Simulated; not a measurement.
# Zr3Br2: one candidate structure

Aim: relax Zr3Br2 from this start, anti-A-type sesquioxide type (P-3m1, No. 164), and see where it ends.

Method: DFT PBE, scalar-relativistic, plane waves, PAW.

## Step 1: Starting point

Symmetry: P-3m1, No. 164, trigonal system. The conventional cell has a = 4.280 Å, b = 4.280 Å, c = 6.659 Å, α = 90.00°, β = 90.00°, γ = 120.00°. Around Zr (site symmetry -3m) lie 6 Br at 2.96 Å. Zr (site symmetry 3m) has 4 Br at 2.58 to 2.66 Å as nearest neighbours. Br (site symmetry 3m) is surrounded by 7 Zr at 2.58 to 2.96 Å.

As a file:

```cif
data_structure
_symmetry_space_group_name_H-M 'P-3m1'
_symmetry_Int_Tables_number 164
_cell_length_a 4.2800
_cell_length_b 4.2800
_cell_length_c 6.6590
_cell_angle_alpha 90.000
_cell_angle_beta 90.000
_cell_angle_gamma 120.000
_cell_volume 105.64
loop_
_atom_site_label
_atom_site_type_symbol
_atom_site_symmetry_multiplicity
_atom_site_Wyckoff_symbol
_atom_site_fract_x
_atom_site_fract_y
_atom_site_fract_z
_atom_site_occupancy
Zr1 Zr 1 a 0.00000 0.00000 0.00000 1
Zr2 Zr 2 d 0.33333 0.66667 0.64500 1
Br1 Br 2 d 0.33333 0.66667 0.24500 1
```

## Step 2: A first look at the start

Contents of input.yaml:

```yaml
crystal:
  lattice:
    - [4.2800254885, 0.0, 0.0]
    - [-2.1400127442, 3.7066108018, 0.0]
    - [0.0, 0.0, 6.6590244275]
  atoms:
    - { symbol: Zr, position: [0.0, 0.0, 0.0] }
    - { symbol: Zr, position: [0.3333333333, 0.6666666667, 0.645] }
    - { symbol: Zr, position: [0.6666666667, 0.3333333333, 0.355] }
    - { symbol: Br, position: [0.3333333333, 0.6666666667, 0.245] }
    - { symbol: Br, position: [0.6666666667, 0.3333333333, 0.755] }
basis:
  ecutwfc: 420
kpoints:
  mp_grid: { grid: [6, 6, 4] }
hamiltonian:
  xc: pbe
scf:
  occupations: { method: gaussian, width: 0.1 }
  lower_state_search: "off"
output:
  forces: true
  stress: true
  eigenvalues: true
```

Command:

```sh
dft run input.yaml --threads 1 --pin off --max-ram 2560MiB --backend cpu --events-out ev --progress --plain --runs-dir out
```

Log, cut to the lines that bear on the results:

```text
[...]
SCF converged after 7 iterations
Free energy (F): -18116.591091 eV
[...]
E sigma→0 (E₀):  -18116.574997 eV
Entropy (-TS):   -0.032189 eV (-6.438 meV/atom)
Fermi energy:    14.094960 eV
[...]
--- Forces (eV/Å), atoms counted from 1 ---
  atom   1  Zr     0.00000000    -0.00000000     0.00000000
  atom   2  Zr    -0.00000000     0.00000000     0.72062452
  atom   3  Zr     0.00000000    -0.00000000    -0.72062452
  atom   4  Br     0.00000000     0.00000000    -0.68417660
  atom   5  Br     0.00000000    -0.00000000     0.68417660
[...]
--- Stress (GPa, compression-positive) ---
        8.215640      -0.000000       0.000000
       -0.000000       8.215640       0.000000
        0.000000       0.000000       8.748398
  P = ⅓ Tr σ = 8.3932 GPa (83.932 kbar)
--- Band table (eV; the first three rows and the last of 24) ---
[...]
```

It took 3.9 s on 1 thread of Intel Xeon Platinum 8488C (Sapphire Rapids), shared host; peak memory 0.41 GiB.

The probe gives pressure 8.4 GPa, largest force 0.72 eV/Å, gap on this mesh none (metal). Stress or forces are large, so a loose relaxation on a coarse mesh comes first.

## Step 3: Coarse relaxation

Edit input.yaml of step 2 so:

```diff
@@ -24 +24,6 @@
   eigenvalues: true
+relax:
+  adjacent_minimum: "off"
+  f_tol: 0.04
+  max_steps: 70
+  cell: { stress_tol: 0.4 }
```

Command:

```sh
dft run input.yaml --threads 1 --pin off --max-ram 2560MiB --backend cpu --events-out ev --progress --plain --runs-dir out
```

Log:

```text
Warning: RAYON_NUM_THREADS=1 ignored (pool sized by the plan → 1); use --threads N
Engine: dft, x86_64-unknown-linux-gnu
Pseudopotentials: kind: paw
Pseudopotential: Zr, paw, valence charge 12, recommended cutoff 420 eV (normal), Zr.paw
Pseudopotential: Br, paw, valence charge 7, recommended cutoff 420 eV (normal), Br.paw
Functional definition: PBE
  parameter kappa = 0.804
  parameter beta = 0.06672455060314922
  exchange = pbe_x(kappa = kappa, mu = beta*pi^2/3)
  correlation = pbe_c(beta = beta)
Crystal: 5 atoms, lattice volume = 105.641 Å³
Basis set: ecut = 420 eV, 2057 PW (Γ), exchange–correlation on 60×60×90 points (8 copies of the dense FFT grid, shifted against one another)
Bands: 30, of which v1, the nominal top of the filled ones, is band 25 counted from 1 (24 counted from 0)
Symmetry: 12 space group operations
Space group: P-3m1 (ITA 164), of the structure as read, at distance tolerance 4.7e-5 Å
k-points: 24 of 144
Non-local potential: Zr, projectors of the file, l = 0: 3, l = 1: 2, l = 2: 2, l = 3: 2
Non-local potential: Br, projectors of the file, l = 0: 2, l = 1: 2, l = 2: 2
PAW form: soft (Blöchl's): semilocal exchange-correlation on the pseudo side does not see the compensation charge
PAW one-centre angular grid: Zr, 590 points (default); XC on 64 Gauss nodes
PAW one-centre angular grid: Br, 110 points (default); XC on 64 Gauss nodes
Initial density: superposition of atomic densities (neutral atoms: chi_scale 0, normalization atom), corrected by the library's trained network
Initial wavefunctions: pseudopotential atomic-orbital guess
Functional: x = pbe(κ = 0.804, μ = 0.2195149727645171), c = pbe(β = 0.06672455060314922)
SCF iter   1: F=—  HF=-18116.606758 eV  |F-HF|=—  |Δ(HF+E_count)|=         —  Δρ=7.27e-3  dr2=1.82e-1  ethr=1.77e-3  ⟨swp⟩=6.1  Hψ=3276  notcnv=0
preconditioner: auto → Kerker (q_TF=auto, 2.409 Å⁻¹)  [metal: Δε(μ)=0.032 eV  Ē_g=5.524 eV  σ=0.100 eV  W_gap=0.18  n_scr=22 (ndim 8)  ℏωp=16.9 eV  f_vac=0.000  D(μ)=6.49/eV (n_scr^D=66)]
SCF iter   2: F=—  HF=-18116.591120 eV  |F-HF|=—  |Δ(HF+E_count)|=   1.56e-2  Δρ=3.20e-3  dr2=8.67e-3  ethr=3.63e-4  ⟨swp⟩=1.5  Hψ=933  notcnv=0
SCF iter   3: F=—  HF=-18116.591033 eV  |F-HF|=—  |Δ(HF+E_count)|=   8.69e-5  Δρ=1.60e-3  dr2=2.48e-3  ethr=1.73e-5  ⟨swp⟩=2.6  Hψ=1011  notcnv=0
SCF iter   4: F=—  HF=-18116.591056 eV  |F-HF|=—  |Δ(HF+E_count)|=   2.28e-5  Δρ=2.40e-4  dr2=1.08e-4  ethr=4.96e-6  ⟨swp⟩=2.3  Hψ=1112  notcnv=0
SCF iter   5: F=—  HF=-18116.591066 eV  |F-HF|=—  |Δ(HF+E_count)|=   9.85e-6  Δρ=4.90e-5  dr2=2.63e-6  ethr=2.16e-7  ⟨swp⟩=2.0  Hψ=836  notcnv=0
SCF iter   6: F=—  HF=-18116.591091 eV  |F-HF|=—  |Δ(HF+E_count)|=   2.53e-5  Δρ=9.65e-6  dr2=1.05e-7  ethr=5.26e-9  ⟨swp⟩=2.3  Hψ=1224  notcnv=0
SCF iter   7: F=-18116.591091 eV  HF=-18116.591091 eV  |F-HF|=2.07e-9  |Δ(HF+E_count)|=   2.17e-8  Δρ=2.30e-6  dr2=8.18e-9  ethr=2.00e-10  ⟨swp⟩=6.3  Hψ=2963  notcnv=0
SCF 1 converged in 7 iterations: F = -18116.591091 eV  dr2 = 8.18e-9
relax step   1: F+E_penalty+E_count = -18116.59109097 eV  Δ(F+E_penalty+E_count) = +0.000e0 eV  max|allowed force component| = 7.206e-1 eV/Å  Δτ_max = 0.0000 Å  P = +8.393 GPa  Ω = 105.641 Å³  (7 SCF iters, dr2 threshold 1.00e-7 eV, accepted)
Crystal: 5 atoms, lattice volume = 119.568 Å³
Basis set: ecut = 420 eV, 2369 PW (Γ), exchange–correlation on 60×60×90 points (8 copies of the dense FFT grid, shifted against one another)
Initial density: handed on by an earlier stage of this run
Initial wavefunctions: those handed on with the density
SCF iter   1: F=—  HF=-18117.306837 eV  |F-HF|=—  |Δ(HF+E_count)|=         —  Δρ=2.46e-2  dr2=4.16e0  ethr=3.10e-3  ⟨swp⟩=8.5  Hψ=3159  notcnv=0
preconditioner: auto → Kerker (q_TF=auto, 2.359 Å⁻¹)  [metal: Δε(μ)=0.059 eV  Ē_g=5.051 eV  σ=0.100 eV  W_gap=0.31  n_scr=22 (ndim 8)  ℏωp=15.9 eV  f_vac=0.000  D(μ)=4.35/eV (n_scr^D=34)]
SCF iter   2: F=—  HF=-18116.971800 eV  |F-HF|=—  |Δ(HF+E_count)|=   3.35e-1  Δρ=1.23e-2  dr2=1.14e0  ethr=3.10e-3  ⟨swp⟩=1.6  Hψ=936  notcnv=0
SCF iter   3: F=—  HF=-18116.834833 eV  |F-HF|=—  |Δ(HF+E_count)|=   1.37e-1  Δρ=2.24e-3  dr2=1.88e-2  ethr=2.28e-3  ⟨swp⟩=2.1  Hψ=1017  notcnv=0  defer=1
SCF iter   4: F=—  HF=-18116.830952 eV  |F-HF|=—  |Δ(HF+E_count)|=   3.88e-3  Δρ=5.69e-4  dr2=1.02e-3  ethr=3.76e-5  ⟨swp⟩=2.0  Hψ=1084  notcnv=0  defer=1
SCF iter   5: F=—  HF=-18116.830791 eV  |F-HF|=—  |Δ(HF+E_count)|=   1.61e-4  Δρ=1.93e-4  dr2=9.89e-5  ethr=2.04e-6  ⟨swp⟩=2.0  Hψ=986  notcnv=0  defer=1
SCF iter   6: F=—  HF=-18116.830899 eV  |F-HF|=—  |Δ(HF+E_count)|=   1.08e-4  Δρ=5.77e-5  dr2=8.16e-6  ethr=1.98e-7  ⟨swp⟩=2.0  Hψ=962  notcnv=0  defer=1
SCF iter   7: F=—  HF=-18116.830898 eV  |F-HF|=—  |Δ(HF+E_count)|=   1.12e-6  Δρ=1.60e-5  dr2=5.84e-7  ethr=1.63e-8  ⟨swp⟩=2.2  Hψ=983  notcnv=0  defer=1
SCF iter   8: F=-18116.830898 eV  HF=-18116.830898 eV  |F-HF|=4.50e-9  |Δ(HF+E_count)|=   1.76e-8  Δρ=4.14e-6  dr2=3.49e-8  ethr=1.00e-9  ⟨swp⟩=6.3  Hψ=2930  notcnv=0
SCF 2 converged in 8 iterations: F = -18116.830898 eV  dr2 = 3.49e-8
relax step   2: F+E_penalty+E_count = -18116.83089804 eV  Δ(F+E_penalty+E_count) = -2.398e-1 eV  max|allowed force component| = 3.419e-1 eV/Å  Δτ_max = 0.1461 Å  P = -2.485 GPa  Ω = 119.568 Å³  energy of the carried Pulay correction = -1.908e-3 eV  (8 SCF iters, dr2 threshold 5.00e-7 eV, accepted)
Crystal: 5 atoms, lattice volume = 116.305 Å³
Basis set: ecut = 420 eV, 2273 PW (Γ), exchange–correlation on 60×60×90 points (8 copies of the dense FFT grid, shifted against one another)
iter 1 solved again at ethr=4.26e-4 eV; its pass at ethr=3.10e-3 eV (dr2=2.13e-1 eV) is discarded
SCF iter   1: F=—  HF=-18116.911819 eV  |F-HF|=—  |Δ(HF+E_count)|=         —  Δρ=6.08e-3  dr2=2.18e-1  ethr=4.26e-4  ⟨swp⟩=1.0  Hψ=3789  notcnv=0
preconditioner: auto → Kerker (q_TF=auto, 2.370 Å⁻¹)  [metal: Δε(μ)=0.074 eV  Ē_g=5.085 eV  σ=0.100 eV  W_gap=0.40  n_scr=22 (ndim 8)  ℏωp=16.1 eV  f_vac=0.000  D(μ)=5.65/eV (n_scr^D=42)]
SCF iter   2: F=—  HF=-18116.891769 eV  |F-HF|=—  |Δ(HF+E_count)|=   2.00e-2  Δρ=2.58e-3  dr2=2.04e-2  ethr=4.26e-4  ⟨swp⟩=2.0  Hψ=838  notcnv=0
SCF iter   3: F=—  HF=-18116.888367 eV  |F-HF|=—  |Δ(HF+E_count)|=   3.40e-3  Δρ=1.21e-3  dr2=8.05e-3  ethr=4.07e-5  ⟨swp⟩=2.1  Hψ=856  notcnv=0
SCF iter   4: F=—  HF=-18116.887052 eV  |F-HF|=—  |Δ(HF+E_count)|=   1.31e-3  Δρ=2.71e-4  dr2=1.50e-4  ethr=1.61e-5  ⟨swp⟩=2.0  Hψ=949  notcnv=0
SCF iter   5: F=—  HF=-18116.887085 eV  |F-HF|=—  |Δ(HF+E_count)|=   3.24e-5  Δρ=5.72e-5  dr2=9.27e-6  ethr=3.00e-7  ⟨swp⟩=2.2  Hψ=989  notcnv=0
SCF iter   6: F=—  HF=-18116.887084 eV  |F-HF|=—  |Δ(HF+E_count)|=   5.82e-7  Δρ=1.57e-5  dr2=5.06e-7  ethr=1.85e-8  ⟨swp⟩=2.0  Hψ=983  notcnv=0
SCF iter   7: F=-18116.887084 eV  HF=-18116.887084 eV  |F-HF|=2.89e-8  |Δ(HF+E_count)|=   5.50e-8  Δρ=4.66e-6  dr2=5.94e-8  ethr=1.00e-9  ⟨swp⟩=6.3  Hψ=2967  notcnv=0
SCF 3 converged in 7 iterations: F = -18116.887084 eV  dr2 = 5.94e-8
relax step   3: F+E_penalty+E_count = -18116.88708418 eV  Δ(F+E_penalty+E_count) = -5.619e-2 eV  max|allowed force component| = 2.014e-1 eV/Å  Δτ_max = 0.0445 Å  P = -0.556 GPa  Ω = 116.305 Å³  energy of the carried Pulay correction = -1.482e-3 eV  (7 SCF iters, dr2 threshold 5.00e-7 eV, accepted)
[... 10 lines left out ...]
relax step   4: F+E_penalty+E_count = -18116.89850753 eV  Δ(F+E_penalty+E_count) = -1.142e-2 eV  max|allowed force component| = 1.502e-1 eV/Å  Δτ_max = 0.0298 Å  P = -0.243 GPa  Ω = 116.286 Å³  energy of the carried Pulay correction = -1.480e-3 eV  (6 SCF iters, dr2 threshold 5.00e-7 eV, accepted)
[... 13 lines left out ...]
relax step   5: F+E_penalty+E_count = -18116.88956399 eV  Δ(F+E_penalty+E_count) = +8.944e-3 eV  max|allowed force component| = 2.881e-1 eV/Å  Δτ_max = 0.1148 Å  P = +0.407 GPa  Ω = 117.439 Å³  energy of the carried Pulay correction = -1.632e-3 eV  (7 SCF iters, dr2 threshold 5.00e-7 eV, rejected (line search))
[... 13 lines left out ...]
relax step   6: F+E_penalty+E_count = -18116.90742946 eV  Δ(F+E_penalty+E_count) = -8.922e-3 eV  max|allowed force component| = 4.390e-2 eV/Å  Δτ_max = 0.0441 Å  P = -0.017 GPa  Ω = 116.732 Å³  energy of the carried Pulay correction = -1.539e-3 eV  (9 SCF iters, accepted)
[... 12 lines left out ...]
relax step   7: F+E_penalty+E_count = -18116.90821231 eV  Δ(F+E_penalty+E_count) = -7.829e-4 eV  max|allowed force component| = 9.650e-3 eV/Å  Δτ_max = 0.0196 Å  P = +0.011 GPa  Ω = 117.091 Å³  energy of the carried Pulay correction = -1.586e-3 eV  (7 SCF iters, dr2 threshold 1.20e-7 eV, accepted)
Basis set: ecut = 420 eV, 2309 PW (Γ), exchange–correlation on 60×60×96 points (8 copies of the dense FFT grid, shifted against one another)
Initial wavefunctions: pseudopotential atomic-orbital guess (no wavefunctions were taken with the density)
iter 1 solved again at ethr=5.31e-7 eV; its pass at ethr=3.10e-3 eV (dr2=2.66e-4 eV) is discarded
SCF iter   1: F=—  HF=-18116.909788 eV  |F-HF|=—  |Δ(HF+E_count)|=         —  Δρ=1.13e-4  dr2=1.55e-6  ethr=5.31e-7  ⟨swp⟩=3.9  Hψ=5448  notcnv=0
preconditioner: auto → Kerker (q_TF=auto, 2.368 Å⁻¹)  [metal: Δε(μ)=0.006 eV  Ē_g=5.124 eV  σ=0.100 eV  W_gap=0.03  n_scr=22 (ndim 8)  ℏωp=16.1 eV  f_vac=0.000  D(μ)=3.70/eV (n_scr^D=22)]
SCF iter   2: F=—  HF=-18116.909802 eV  |F-HF|=—  |Δ(HF+E_count)|=   1.40e-5  Δρ=5.88e-5  dr2=4.21e-7  ethr=3.10e-9  ⟨swp⟩=2.3  Hψ=1314  notcnv=0
SCF iter   3: F=—  HF=-18116.909808 eV  |F-HF|=—  |Δ(HF+E_count)|=   5.48e-6  Δρ=2.64e-6  dr2=5.32e-9  ethr=8.42e-10  ⟨swp⟩=2.0  Hψ=1318  notcnv=0
SCF iter   4: F=-18116.909808 eV  HF=-18116.909808 eV  |F-HF|=1.80e-9  |Δ(HF+E_count)|=   1.35e-9  Δρ=8.51e-7  dr2=2.36e-9  ethr=6.40e-12  ⟨swp⟩=5.3  Hψ=2685  notcnv=0
SCF 8 converged in 4 iterations: F = -18116.909808 eV  dr2 = 2.36e-9
relax step   8: F+E_penalty+E_count = -18116.90980787 eV  Δ(F+E_penalty+E_count) = -1.596e-3 eV  max|allowed force component| = 9.776e-3 eV/Å  Δτ_max = 0.0000 Å  P = +0.012 GPa  Ω = 117.091 Å³  stress off target by 3.20e-2 GPa  SCF on the basis re-selected at this cell (its energy is not comparable with the rows above)  (4 SCF iters)
basis re-selected at this cell: Δ(F+E_penalty+E_count) = -1.596e-3 eV, ΔP = +0.001 GPa vs the last step (what re-selecting the basis moved, of the pressure what is left beyond the Pulay correction that the steps carried, after the strain that the cell walked since its last selection, with what the two solves' SCF thresholds leave and, on support functions, any second-order correction that the steps lacked; it is no measure of the basis error at this ecutwfc). The dense FFT grid was sized anew with the basis: this SCF ran on 30×30×48 points, the steps before it on 30×30×45, so part of this shift can come from that change (see relax.cell in the input reference). This SCF's stress stands 3.20e-2 GPa from its target on what of the cell is left free (relax.cell.stress_tol is 4.00e-1 GPa) and its largest allowed force component is 9.78e-3 eV/Å (relax.f_tol is 4.00e-2 eV/Å): within both
SCF converged after 4 iterations
Free energy (F): -18116.909808 eV
Harris-Foulkes:  -18116.909808 eV  (|F-HF|=1.80e-9)
Internal energy: -18116.891334 eV  (E = F + TS)
E sigma→0 (E₀):  -18116.900571 eV
Entropy (-TS):   -0.018474 eV (-3.695 meV/atom)
Fermi energy:    12.418555 eV
--- Per-component energies (eV) ---
  E_band       = -342.133600
  E_kinetic    = 1269.547956
  E_local      = -2533.297427  (includes V_loc(G=0)·N_el)
  E_nonlocal   = 384.530688
  E_hartree    = 791.452359
  E_xc         = -1013.172877
  E_vxc        = -779.761927  (∫ρ·V_xc dr)
  E_paw        = -13357.295424  (= ΣΔE_a)
  E_vpaw       = -266.057233  (= ΣTr[D̂ρ^β])
  E_aug_tail   = 0.000078  (compensation charges beyond the density's cutoff)
  E_ewald      = -3658.656686
  E_smearing   = -0.018474  (= −TS)
  E_closure    = 0.000000  (closes the sum)
  Σ components = -18116.909808   (vs F -18116.909808, Δ=0.00e0)
--- Forces (eV/Å), atoms counted from 1 ---
  atom   1  Zr     0.00000000    -0.00000000     0.00000000
  atom   2  Zr    -0.00000000     0.00000000    -0.00977599
  atom   3  Zr     0.00000000    -0.00000000     0.00977599
  atom   4  Br    -0.00000000     0.00000000    -0.00455975
  atom   5  Br     0.00000000    -0.00000000     0.00455975
  max |Σ_I F_I| component: 5.09e-17 eV/Å
--- Stress (GPa, compression-positive) ---
        0.032028      -0.000000      -0.000000
       -0.000000       0.032028       0.000000
       -0.000000       0.000000      -0.028771
  P = ⅓ Tr σ = 0.0118 GPa (0.118 kbar)
--- Band table (eV; the first three rows and the last of 24) ---
  k-point 0: bands = ["-37.5293", "-36.9243", "-36.8859", "-15.5613", "-15.5613", "-15.5233", "-15.1366", "-15.1366", "-15.0363", "-15.0239", "-15.0239", "-14.8584", "-6.1538", "-5.8798", "4.9401", "5.2937", "5.2937", "5.4105", "5.4105", "6.0429", "10.1967", "10.5773", "10.5773", "11.3202", "13.0061", "13.0061", "13.1337", "13.5746", "13.5746", "13.8875"]
  k-point 1: bands = ["-37.5292", "-36.9246", "-36.8856", "-15.5618", "-15.5618", "-15.5234", "-15.1336", "-15.1336", "-15.0265", "-15.0265", "-15.0245", "-14.8714", "-6.1109", "-5.9139", "4.8810", "5.1963", "5.1963", "5.5094", "5.5094", "5.8672", "10.7834", "10.8135", "10.8135", "11.6229", "12.4158", "12.4158", "12.6989", "13.0797", "13.0797", "14.1485"]
  k-point 2: bands = ["-37.5292", "-36.9250", "-36.8853", "-15.5622", "-15.5622", "-15.5234", "-15.1304", "-15.1304", "-15.0292", "-15.0292", "-15.0102", "-14.8869", "-6.0322", "-5.9838", "4.8213", "5.1401", "5.1401", "5.5671", "5.5671", "5.7182", "11.2889", "11.2889", "11.5786", "11.7295", "11.7295", "11.8652", "12.4902", "12.8380", "12.8380", "13.5737"]
  k-point 23: bands = ["-37.5274", "-36.9032", "-36.9032", "-15.6048", "-15.6048", "-15.5283", "-15.1990", "-15.1990", "-15.1529", "-15.0349", "-14.8909", "-14.8909", "-5.7301", "-5.7301", "4.9243", "4.9243", "5.2900", "5.7216", "5.7216", "5.8015", "10.4929", "11.2559", "11.2673", "11.4239", "11.4239", "13.1593", "13.4857", "13.4857", "13.7434", "13.7434"]
--- Relaxed structure (7 steps of the walk, 6 accepted, 1 SCFs on fresh bases) ---
  F+E_penalty+E_count = -18116.90980787 eV   max|allowed force component| = 9.776e-3 eV/Å   (the final SCF, on the basis selected at the relaxed cell)
  cell:  # Å, volume = 117.0913 Å³
    - [4.441195459619135, -2.9954556998611646e-11, 1.0621048683078265e-17]
    - [-2.220597729783626, 3.8461880912172544, -5.3105243414770945e-18]
    - [1.6524626504477044e-17, 9.043124753469416e-35, 6.854791942861822]
  atoms:
    - { symbol: Zr, position: [-1.0180349680598604e-35, 8.313491962718349e-35, 5.210143001767228e-19] }
    - { symbol: Zr, position: [0.3333333333333332, 0.6666666666666666, 0.6620513165046774] }
    - { symbol: Zr, position: [0.6666666666666667, 0.3333333333333333, 0.3379486834953225] }
    - { symbol: Br, position: [0.3333333333333332, 0.6666666666666666, 0.2572124253491276] }
    - { symbol: Br, position: [0.6666666666666667, 0.3333333333333333, 0.7427875746508726] }
```

Run time: 40 s. Hardware: 1 thread of Intel Xeon Platinum 8488C (Sapphire Rapids), shared host; peak memory 0.44 GiB.

The steps of the relaxation:

```csv
step,energy from step 1 (eV/cell),largest force component (eV/Å),pressure (GPa),volume (Å³)
1,0.0000,0.7206,8.39,105.64
2,-0.2398,0.3419,-2.48,119.57
3,-0.2960,0.2014,-0.56,116.31
4,-0.3074,0.1502,-0.24,116.29
5,-0.2985,0.2881,0.41,117.44
6,-0.3163,0.0439,-0.02,116.73
7,-0.3171,0.0097,0.01,117.09
8,-0.3187,0.0098,0.01,117.09
```

Step 1 is the start. Step 8 repeats the geometry before it on a plane-wave basis chosen anew for that cell, so its energy need not be comparable with the rows above. Step 5 was tried and not accepted.

|  | before | after | change |
| --- | --- | --- | --- |
| a (Å) | 4.280 | 4.441 | +3.8 % |
| b (Å) | 4.280 | 4.441 | +3.8 % |
| c (Å) | 6.659 | 6.855 | +2.9 % |
| volume (Å³/atom) | 21.13 | 23.42 | +10.8 % |
| shortest distance (Å) | 2.577 | 2.623 | +1.8 % |
| space group (0.01 Å) | P-3m1 | P-3m1 | same |

The run keeps the 12 symmetry operations of the start, so it could not have lowered the symmetry.

(Continued in part 2 of 2.)
